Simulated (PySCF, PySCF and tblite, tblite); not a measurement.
**C₅H₁₂NP: a path driven as rotation about a bond, and NMR exchange**

How fast is rotation about a bond in C₅H₁₂NP (`[H]/P=C(\CC)N(C)C`), and when do the exchanging lines merge?

Programs: PySCF 2.14.0 with density-fitted response routines of our own, and tblite 0.8.0. All values are computed, except where a source is named. Atoms count from 0 throughout.

## Step 1: The starting structure

19 atoms, charge 0, multiplicity 1; geometry from: force field or distance geometry start.

Bonds of the start (Å): C0–C1 1.53, C0–H7 1.10, C0–H8 1.09, C0–H9 1.11, C1–C2 1.54, C1–H10 1.09, C1–H11 1.08, C2–N4 1.42, C2–P3 1.75, C5–H13 1.09, C5–H14 1.10, C5–H15 1.10, C6–H16 1.10, C6–H17 1.10, C6–H18 1.10, N4–C5 1.47, N4–C6 1.46, P3–H12 1.41.

## Step 2: GFN2-xTB relaxation, start minimum

What the job is given:

```
{"job": {"xc": "GFN2-xTB", "basis": "xTB", "kind": "relax"}, "charge": 0, "multiplicity": 1}
C      1.925500     1.184100     0.536500
C      1.187700     0.719700    -0.722900
C      0.389800    -0.566500    -0.425600
P      1.054900    -2.132300    -0.827000
N     -0.896200    -0.451300     0.164000
C     -1.615300     0.827300     0.169200
C     -1.752400    -1.608900     0.411000
H      2.480900     2.109900     0.333600
H      2.631400     0.427000     0.889200
H      1.215500     1.386900     1.360600
H      1.929100     0.516700    -1.499500
H      0.535100     1.498000    -1.100400
H      2.287000    -1.665400    -1.328600
H     -1.867700     1.124600    -0.851600
H     -1.009800     1.624300     0.633100
H     -2.540000     0.775900     0.765200
H     -2.628400    -1.340300     1.018400
H     -2.114700    -2.045000    -0.526700
H     -1.222200    -2.375500     0.993900
```

The run is started by

```
> OMP_NUM_THREADS=1 python ens_run.py task.json out
```

One launch serves the whole session.

Output:

```text
step      E/eV     max force
  0    -604.89848    1.329
  1    -604.97266    0.705
  2    -605.02514    0.447
  3    -605.05837    0.454
  4    -605.09294    0.443
  5    -605.11221    0.296
  6    -605.13062    0.278
  7    -605.14009    0.192
  8    -605.14522    0.182
  9    -605.14942    0.176
 10    -605.15415    0.215
 11    -605.15850    0.168
 12    -605.16183    0.138
 13    -605.16441    0.111
 14    -605.16682    0.166
 15    -605.16870    0.149
 16    -605.16971    0.087
 17    -605.17024    0.046
 18    -605.17063    0.049
 19    -605.17097    0.055
 20    -605.17121    0.043
 21    -605.17140    0.029
 22    -605.17158    0.031
 23    -605.17178    0.039
 24    -605.17195    0.034
 25    -605.17207    0.024
 26    -605.17217    0.027
 27    -605.17228    0.028
 28    -605.17239    0.026
 29    -605.17248    0.021
 30    -605.17255    0.019
 31    -605.17261    0.020
 32    -605.17268    0.022
 33    -605.17275    0.018
 34    -605.17282    0.020
 35    -605.17286    0.017
 36    -605.17290    0.017
 37    -605.17295    0.019
 38    -605.17301    0.018
 39    -605.17307    0.018
 40    -605.17311    0.017
 41    -605.17315    0.016
 42    -605.17320    0.018
 43    -605.17325    0.019
 44    -605.17330    0.015
 45    -605.17333    0.014
 46    -605.17336    0.015
 47    -605.17339    0.014
 48    -605.17341    0.010
 49    -605.17343    0.008
 50    -605.17344    0.009
 51    -605.17346    0.010
 52    -605.17348    0.012
 53    -605.17350    0.012
 54    -605.17352    0.014
 55    -605.17355    0.017
 56    -605.17358    0.019
 57    -605.17363    0.015
 58    -605.17368    0.016
 59    -605.17372    0.022
 60    -605.17376    0.023
 61    -605.17381    0.024
 62    -605.17385    0.015
 63    -605.17387    0.010
 64    -605.17389    0.011
 65    -605.17391    0.011
 66    -605.17393    0.011
 67    -605.17396    0.011
 68    -605.17398    0.010
 69    -605.17400    0.011
 70    -605.17401    0.009
 71    -605.17402    0.005
 72    -605.17402    0.005
 73    -605.17403    0.005
 74    -605.17403    0.005
 75    -605.17403    0.005
 76    -605.17404    0.005
 77    -605.17404    0.005
 78    -605.17405    0.004
 79    -605.17405    0.005
 80    -605.17405    0.004
 81    -605.17406    0.005
 82    -605.17406    0.005
 83    -605.17407    0.005
 84    -605.17407    0.006
 85    -605.17408    0.006
 86    -605.17409    0.007
 87    -605.17409    0.007
 88    -605.17410    0.005
 89    -605.17410    0.006
 90    -605.17411    0.005
 91    -605.17411    0.004
 92    -605.17412    0.005
 93    -605.17412    0.005
 94    -605.17412    0.004
 95    -605.17413    0.006
 96    -605.17413    0.006
 97    -605.17414    0.006
 98    -605.17414    0.005
 99    -605.17414    0.005
100    -605.17415    0.005
101    -605.17415    0.003
102    -605.17415    0.002
```

Gain 0.276 eV; displacement 0.11 Å root mean square.

## Step 3: Relaxed scan, rotation

What the job is given:

```
{"job": {"xc": "GFN2-xTB", "basis": "xTB", "coordinate": [["t", [12, 3, 2, 1], 0.5], ["t", [12, 3, 2, 4], 0.5]], "kind": "drive"}, "charge": 0, "multiplicity": 1}
C      1.884285     1.161891     0.540107
C      1.143319     0.690895    -0.712917
C      0.334557    -0.544584    -0.426995
P      0.944713    -2.114986    -0.727120
N     -0.886334    -0.396805     0.157716
C     -1.593117     0.860458     0.185264
C     -1.667626    -1.589465     0.356842
H      2.473592     2.049442     0.319712
H      2.552190     0.377127     0.888741
H      1.190115     1.395172     1.344433
H      1.879019     0.458733    -1.485303
H      0.508102     1.490918    -1.098469
H      2.178128    -1.675397    -1.199366
H     -1.989027     1.132505    -0.801319
H     -0.948408     1.663289     0.537719
H     -2.430392     0.777647     0.876897
H     -2.564057    -1.360010     0.928785
H     -1.952045    -2.047495    -0.598258
H     -1.066817    -2.320086     0.906068
```

Output:

```text
point  coordinate     E/eV
  0    -73.500     -605.12528
  1    -59.300     -604.99082
  2    -45.100     -604.76110
  3    -30.700     -604.45218
  4    -16.000     -604.08475
  5      5.300     -603.87622
  6     20.500     -604.23399
  7     35.000     -604.55679
  8     49.300     -604.80550
  9     63.400     -604.96504
 10     77.700     -605.03702
 11     91.900     -605.02437
```

The highest point is number 5, 28.8 kcal/mol above the first.

## Step 4: Nudged elastic band, leg 1

The job, as its differences from that of step 3:

```diff
@@ -1,2 +1,2 @@
-{"job": {"xc": "GFN2-xTB", "basis": "xTB", "coordinate": [["t", [12, 3, 2, 1], 0.5], ["t", [12, 3, 2, 4], 0.5]], "kind": "drive"}, "charge": 0, "multiplicity": 1}
+{"job": {"xc": "GFN2-xTB", "basis": "xTB", "kind": "neb"}, "charge": 0, "multiplicity": 1}
 C      1.884285     1.161891     0.540107
```

Output:

```text
image   E - E0 / eV
  0       0.0000
  1       0.1552
  2       1.4523
  3       0.5460
  4       0.1756
  5       0.1451
  6       0.1295
```

The highest point is number 2, 33.5 kcal/mol above the first.

## Step 5: Saddle search, leg 1

What the job is given:

```
{"job": {"xc": "GFN2-xTB", "basis": "xTB", "kind": "saddle"}, "charge": 0, "multiplicity": 1}
C      1.878534     1.258319     0.468562
C      1.133000     0.786755    -0.784154
C      0.372559    -0.474543    -0.513865
P      1.091609    -2.035668    -1.098615
N     -0.838227    -0.412987    -0.009059
C     -1.562903     0.820135     0.225751
C     -1.611537    -1.606734     0.238519
H      2.442282     2.159485     0.239415
H      2.570888     0.486150     0.793146
H      1.195070     1.472633     1.288196
H      1.869047     0.557958    -1.555138
H      0.481152     1.578618    -1.161504
H      1.673232    -2.262551     0.126759
H     -2.099046     1.118957    -0.678712
H     -0.899183     1.626107     0.524843
H     -2.291431     0.661011     1.019601
H     -2.082610    -1.553408     1.220429
H     -2.383182    -1.715591    -0.525651
H     -0.939255    -2.464644     0.181477
```

Output:

```text
step      E/eV     max force
  0    -603.72180   0.0654
  1    -603.73550   0.0788
  2    -603.74515   0.2811
  3    -603.73947   0.0502
  4    -603.74637   0.0591
  5    -603.75133   0.0771
  6    -603.75499   0.0549
  7    -603.75708   0.1491
  8    -603.75639   0.0316
  9    -603.75785   0.0482
 10    -603.75828   0.0225
 11    -603.75835   0.0020
lowest wavenumbers (cm-1): -1677.3 72.6 88.3 129.3 176.7 205.7
```

Point group C1; 1 imaginary mode, 1677i cm⁻¹, carried by H12. Steps downhill from it reached both ends.

## Step 6: Shieldings, start: PBE0/pcSseg-1

What the job is given:

```
{"job": {"kind": "nmr", "xc": "PBE0", "basis": "pcSseg-1", "pop": false}, "charge": 0, "multiplicity": 1}
C      1.884285     1.161891     0.540107
C      1.143319     0.690895    -0.712917
C      0.334557    -0.544584    -0.426995
P      0.944713    -2.114986    -0.727120
N     -0.886334    -0.396805     0.157716
C     -1.593117     0.860458     0.185264
C     -1.667626    -1.589465     0.356842
H      2.473592     2.049442     0.319712
H      2.552190     0.377127     0.888741
H      1.190115     1.395172     1.344433
H      1.879019     0.458733    -1.485303
H      0.508102     1.490918    -1.098469
H      2.178128    -1.675397    -1.199366
H     -1.989027     1.132505    -0.801319
H     -0.948408     1.663289     0.537719
H     -2.430392     0.777647     0.876897
H     -2.564057    -1.360010     0.928785
H     -1.952045    -2.047495    -0.598258
H     -1.066817    -2.320086     0.906068
```

Output:

```text
coarse grid: 15560 points
cycle   1  E = -593.2632934771  dE =  7.203e-01  |g| = 3.562e-01  |ddm| = 3.761e+00
cycle   2  E = -593.2567693885  dE =  6.524e-03  |g| = 4.168e-01  |ddm| = 9.323e-01
cycle   3  E = -593.2991408388  dE = -4.237e-02  |g| = 1.175e-01  |ddm| = 5.066e-01
cycle   4  E = -593.3020992885  dE = -2.958e-03  |g| = 4.465e-02  |ddm| = 1.640e-01
cycle   5  E = -593.3026358070  dE = -5.365e-04  |g| = 8.857e-03  |ddm| = 5.846e-02
cycle   6  E = -593.3026571548  dE = -2.135e-05  |g| = 3.577e-03  |ddm| = 1.521e-02
cycle   7  E = -593.3026598393  dE = -2.685e-06  |g| = 1.074e-03  |ddm| = 3.788e-03
final grid: 143424 points
cycle   8  E = -593.3442404935  dE = -5.090e-05  |g| = 1.041e-02  |ddm| = 3.391e-02
cycle   9  E = -593.3441904259  dE =  5.007e-05  |g| = 1.676e-02  |ddm| = 2.623e-02
cycle  10  E = -593.3442665300  dE = -7.610e-05  |g| = 3.373e-03  |ddm| = 2.047e-02
cycle  11  E = -593.3442694625  dE = -2.932e-06  |g| = 2.766e-04  |ddm| = 3.454e-03
cycle  12  E = -593.3442694790  dE = -1.655e-08  |g| = 1.098e-04  |ddm| = 4.313e-04
cycle  13  E = -593.3442694815  dE = -2.457e-09  |g| = 4.621e-05  |ddm| = 1.413e-04
cycle  14  E = -593.3442694820  dE = -5.488e-10  |g| = 1.266e-05  |ddm| = 5.680e-05
converged SCF energy = -593.3442694820

GIAO shielding tensors (ppm)
atom      isotropic    diamagn.    paramagn.     s11        s22        s33       span
  0 C      166.110     247.732     -81.622    148.902    163.241    186.185     37.283
  1 C      146.625     249.478    -102.852    124.234    143.461    172.181     47.947
  2 C      -30.080     259.816    -289.897   -210.898    -14.578    135.235    346.133
  3 P      294.475     969.583    -675.107     84.454    356.000    442.972    358.518
  4 N      148.300     330.830    -182.530     48.399    188.356    208.145    159.747
  5 C      145.482     247.484    -102.002    120.701    132.682    183.063     62.362
  6 C      140.587     245.855    -105.268    115.657    126.969    179.135     63.478
  7 H       30.452      28.906       1.546     26.376     26.904     38.077     11.701
  8 H       30.365      30.339       0.026     26.399     29.614     35.082      8.682
  9 H       30.476      31.406      -0.931     25.790     30.584     35.053      9.264
 10 H       28.752      32.566      -3.815     24.285     29.018     32.953      8.668
 11 H       29.189      32.978      -3.789     25.660     29.301     32.606      6.945
 12 H       27.855      32.559      -4.704     23.559     28.626     31.382      7.823
 13 H       28.652      30.456      -1.804     25.004     25.624     35.328     10.323
 14 H       28.276      31.967      -3.691     23.065     28.934     32.827      9.762
 15 H       29.036      30.940      -1.904     24.522     28.011     34.576     10.054
 16 H       28.975      29.946      -0.970     24.391     28.103     34.432     10.041
 17 H       28.784      29.282      -0.497     25.595     26.170     34.588      8.993
 18 H       27.961      29.863      -1.903     23.573     27.387     32.921      9.348
```

It took 28 s on 1 thread of Intel Xeon at 2.60GHz, shared host; peak memory 0.85 GiB.

This run: HOMO -5.45 eV, LUMO -0.34 eV; dipole 3.77 D.

(Part 1 of 2 ends here.)
